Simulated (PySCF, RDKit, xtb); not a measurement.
# Which structure has the formula B2PNH+?, part 3 of 3

Only the formula B2PNH+ is given (charge +1). Aim: find the structure of lowest free energy at 298.15 K, then its properties.

xtb, the unnamed code and PySCF; isolated molecules. Earlier steps stand in the parts before.

## Step 15: Electronic excitations (TD-B3LYP/def2-SVPD)

calc.py reads:

```python
from pyscf import gto, dft, tdscf

molecule = gto.Mole()
molecule.atom = '''
B       -0.596903       0.708706      -0.567596
B        1.223019      -0.690142       0.650063
N        0.321201       0.000672       0.045346
P       -1.891632       1.706287      -1.432636
H        2.049565      -1.323271       1.204118
'''
molecule.charge = 1
molecule.spin = 2
molecule.max_memory = 3720
molecule.basis = 'def2-svpd'
molecule.verbose = 3
molecule.build()

ks = dft.UKS(molecule)
ks.xc = 'b3lyp'
ks = ks.density_fit(auxbasis='def2-universal-jkfit')
ks.grids.level = 2
ks.max_cycle = 100
ks.kernel()
if not ks.converged:
    ks = ks.newton().run(ks.mo_coeff, ks.mo_occ)

etot = ks.e_tot
print('Final energy', etot)

td = ks.TDA()
td.nstates = 5
td.kernel()
td.analyze()
roots = td.e * 27.211386
osc = td.oscillator_strength()
print('state   eV      nm      f')
for i, (w, f) in enumerate(zip(roots, osc), 1):
    print('%3d %9.4f %8.1f %9.5f' % (i, w, 1239.842 / w, f))
```

The run is started by

```
$ OMP_NUM_THREADS=2 python calc.py
```

Output:

```text
WARN: HOMO -0.232105899845118 >= LUMO -0.232105965904854

converged SCF energy = -445.944702882561  <S^2> = 2.0052564  2S+1 = 3.0035022
Final energy -445.94470288256133
Excitation energies (eV)
[3.09247323 3.09248718 4.09948498 4.09948599 4.19974423]

** Excitation energies and oscillator strengths **
state   eV      nm      f
  1    3.0925    400.9   0.00190
  2    3.0925    400.9   0.00190
  3    4.0995    302.4   0.00000
  4    4.0995    302.4   0.00000
  5    4.1997    295.2   0.00000
```

It took 42 s on 2 threads of Arm Neoverse V1, shared host; peak memory 0.43 GiB.

The roots found:

```
excited state  energy (eV)  strength
            1        3.092    0.0019
            2        3.092    0.0019
            3        4.099    0.0000
            4        4.099    0.0000
            5        4.200    0.0000
```

## Step 16: One electron fewer at the same geometry (PBE0/def2-TZVPD)

job.py reads:

```python
from pyscf import gto, dft

mol = gto.M(
    atom=[
    ('B', (-0.596903, 0.708706, -0.567596)),
    ('B', (1.223019, -0.690142, 0.650063)),
    ('N', (0.321201, 0.000672, 0.045346)),
    ('P', (-1.891632, 1.706287, -1.432636)),
    ('H', (2.049565, -1.323271, 1.204118)),
],
    verbose=3,
    max_memory=3720,
    spin=1,
    basis='def2-tzvpd',
    charge=2,
)

mf = dft.UKS(mol)
mf.xc = 'pbe0'
mf = mf.density_fit(auxbasis='def2-universal-jkfit')
mf.conv_tol = 1e-09
mf.max_cycle = 100
mf.grids.level = 3
mf.kernel()
if not mf.converged:
    mf = mf.newton().run(mf.mo_coeff, mf.mo_occ)
for _ in range(3):
    mo, _, stable, _ = mf.stability(return_status=True)
    if stable:
        break
    mf.kernel(mf.make_rdm1(mo, mf.mo_occ))

etot = mf.e_tot
print('Final energy', etot)
```

The run is started by

```
$ OMP_NUM_THREADS=2 python job.py
```

Output:

```text
WARN: 1 small eigenvectors of overlap matrix removed because of linear dependency between AOs.

WARN: HOMO -0.234102019029288 >= LUMO -0.234102019029288

converged SCF energy = -445.292969581307  <S^2> = 0.75746801  2S+1 = 2.0074541
<class 'pyscf.df.df_jk.DFUKS'> wavefunction is stable in the internal stability analysis
Final energy -445.29296958130675
```

Run time: 2 min. Hardware: 2 threads of Arm Neoverse V1, shared host; peak memory 0.65 GiB.

## Step 17: One electron more at the same geometry (PBE0/def2-TZVPD)

run.py reads:

```python
from pyscf import gto, dft

system = gto.M(
    atom=[
    ('B', (-0.596903, 0.708706, -0.567596)),
    ('B', (1.223019, -0.690142, 0.650063)),
    ('N', (0.321201, 0.000672, 0.045346)),
    ('P', (-1.891632, 1.706287, -1.432636)),
    ('H', (2.049565, -1.323271, 1.204118)),
],
    spin=1,
    basis='def2-tzvpd',
    verbose=3,
    max_memory=3720,
)

myscf = dft.UKS(system, xc='pbe0')
myscf = myscf.density_fit(auxbasis='def2-universal-jkfit')
myscf.conv_tol = 1e-09
myscf.max_cycle = 100
myscf.grids.level = 3
myscf.kernel()
if not myscf.converged:
    myscf = myscf.newton().run(myscf.mo_coeff, myscf.mo_occ)
for _ in range(3):
    mo, _, stable, _ = myscf.stability(return_status=True)
    if stable:
        break
    myscf.kernel(myscf.make_rdm1(mo, myscf.mo_occ))

e_tot = myscf.e_tot
print('E = %.10f Eh' % e_tot)
```

The run is started by

```
$ OMP_NUM_THREADS=2 python run.py
```

Output:

```text
WARN: 1 small eigenvectors of overlap matrix removed because of linear dependency between AOs.

WARN: HOMO -0.234101586251132 >= LUMO -0.234101586251133

converged SCF energy = -446.152893195753  <S^2> = 0.7592355  2S+1 = 2.0092143
<class 'pyscf.df.df_jk.DFUKS'> wavefunction is stable in the internal stability analysis
E = -446.1528931958 Eh
```

Run time: 2.4 min. Hardware: 2 threads of Arm Neoverse V1, shared host; peak memory 0.65 GiB.

## Step 18: The singlet at the same geometry (PBE0/def2-TZVPD)

job.py reads:

```python
from pyscf import gto, dft

mol = gto.M(
    atom='''
B     -0.596903     0.708706    -0.567596
B      1.223019    -0.690142     0.650063
N      0.321201     0.000672     0.045346
P     -1.891632     1.706287    -1.432636
H      2.049565    -1.323271     1.204118
''',
    verbose=3,
    spin=0,
    charge=1,
    max_memory=3720,
    basis='def2-tzvpd',
)

myscf = dft.RKS(mol, xc='pbe0')
myscf = myscf.density_fit(auxbasis='def2-universal-jkfit')
myscf.max_cycle = 100
myscf.grids.level = 3
myscf.conv_tol = 1e-09
myscf.kernel()
if not myscf.converged:
    myscf = myscf.newton().run(myscf.mo_coeff, myscf.mo_occ)

e_tot = myscf.e_tot
print('E(%s) = %.9f' % ('PBE0', e_tot))
```

The run is started by

```
$ OMP_NUM_THREADS=2 python job.py
```

Output:

```text
WARN: 1 small eigenvectors of overlap matrix removed because of linear dependency between AOs.

converged SCF energy = -445.826448922575
E(PBE0) = -445.826448923
```

It took 6.3 s on 2 threads of Arm Neoverse V1, shared host; peak memory 0.59 GiB.

## Step 19: Stability of the SCF solution (PBE0/def2-SVP)

input.py reads:

```python
from pyscf import gto, dft

mol = gto.Mole()
mol.atom = [
    ('B', (-0.596903, 0.708706, -0.567596)),
    ('B', (1.223019, -0.690142, 0.650063)),
    ('N', (0.321201, 0.000672, 0.045346)),
    ('P', (-1.891632, 1.706287, -1.432636)),
    ('H', (2.049565, -1.323271, 1.204118)),
]
mol.spin = 2
mol.max_memory = 3720
mol.verbose = 3
mol.basis = 'def2-svp'
mol.charge = 1
mol.build()

myscf = dft.UKS(mol, xc='pbe0')
myscf = myscf.density_fit(auxbasis='def2-universal-jkfit')
myscf.grids.level = 3
myscf.max_cycle = 100
myscf.kernel()
if not myscf.converged:
    myscf = myscf.newton().run(myscf.mo_coeff, myscf.mo_occ)

e_tot = myscf.e_tot
print('E = %.10f Eh' % e_tot)
mo_i, mo_e, stable_i, stable_e = myscf.stability(internal=True, external=True, return_status=True)
print('stable: internal', stable_i, 'external', stable_e)
```

The run is started by

```
$ OMP_NUM_THREADS=2 python input.py
```

Output:

```text
WARN: HOMO -0.234200532394498 >= LUMO -0.234201001136627

converged SCF energy = -445.644729231234  <S^2> = 2.0067316  2S+1 = 3.0044844
E = -445.6447292312 Eh
<class 'pyscf.df.df_jk.DFUKS'> wavefunction is stable in the internal stability analysis
<class 'pyscf.df.df_jk.DFUKS'> wavefunction is stable in the real -> complex stability analysis
<class 'pyscf.df.df_jk.DFUKS'> wavefunction has an UHF/UKS -> GHF/GKS instability
stable: internal True external False
```

It took 29 s on 2 threads of Arm Neoverse V1, shared host; peak memory 0.43 GiB.

The stability test raises a flag; for an open shell a flag towards a general spinor solution can be the free rotation of the spin.

## Step 20: Results

The summary covers parts 1 to 3.

| quantity | value |
| --- | --- |
| lowest structure found | [BH][N][B][P] ‡, triplet |
| next finalist | [BH][N][B][P] ‡, singlet, 25.0 kcal/mol higher in G |
| share at equilibrium, among the finalists | 100.0 % |
| funnel | 81 starts, 32 minima at GFN2-xTB from these starts (36 with those found later), 7 screening runs, 1 rescued, 3 relaxed, 3 ranked |
| lowest excitation (TD-B3LYP/def2-SVPD) | 3.09 eV (f = 0.002) |

In words: The search ends on `[BH][N][B][P]` ‡. The margin of 25.0 kcal/mol over the next finalist is beyond the usual error of the last level; it says nothing of structures that weren't ranked. r2SCAN-D4/def2-SVP, B3LYP-D3(BJ)/def2-SVP, HF/def2-SVP and MP2/def2-SVP already put its bonding pattern lowest among the structures in one piece. A large T1 diagnostic among the finalists warns that one reference determinant may not suffice. It concerns: the finalist [BH][N][B][P] ‡ (singlet); the finalist B=B[N+]#P (triplet). The closed-shell singlet of the same pattern is poorly described by one determinant, so the gap to it is too large. The stability test raises a flag; for an open shell a flag towards a general spinor solution can be the free rotation of the spin. Lowest found is not proven lowest: the search is finite, and each finalist counts with one conformer.

‡ marks the bonded skeleton alone, with all bonds drawn single: no Lewis structure was assigned that passes a check against the bond lengths.
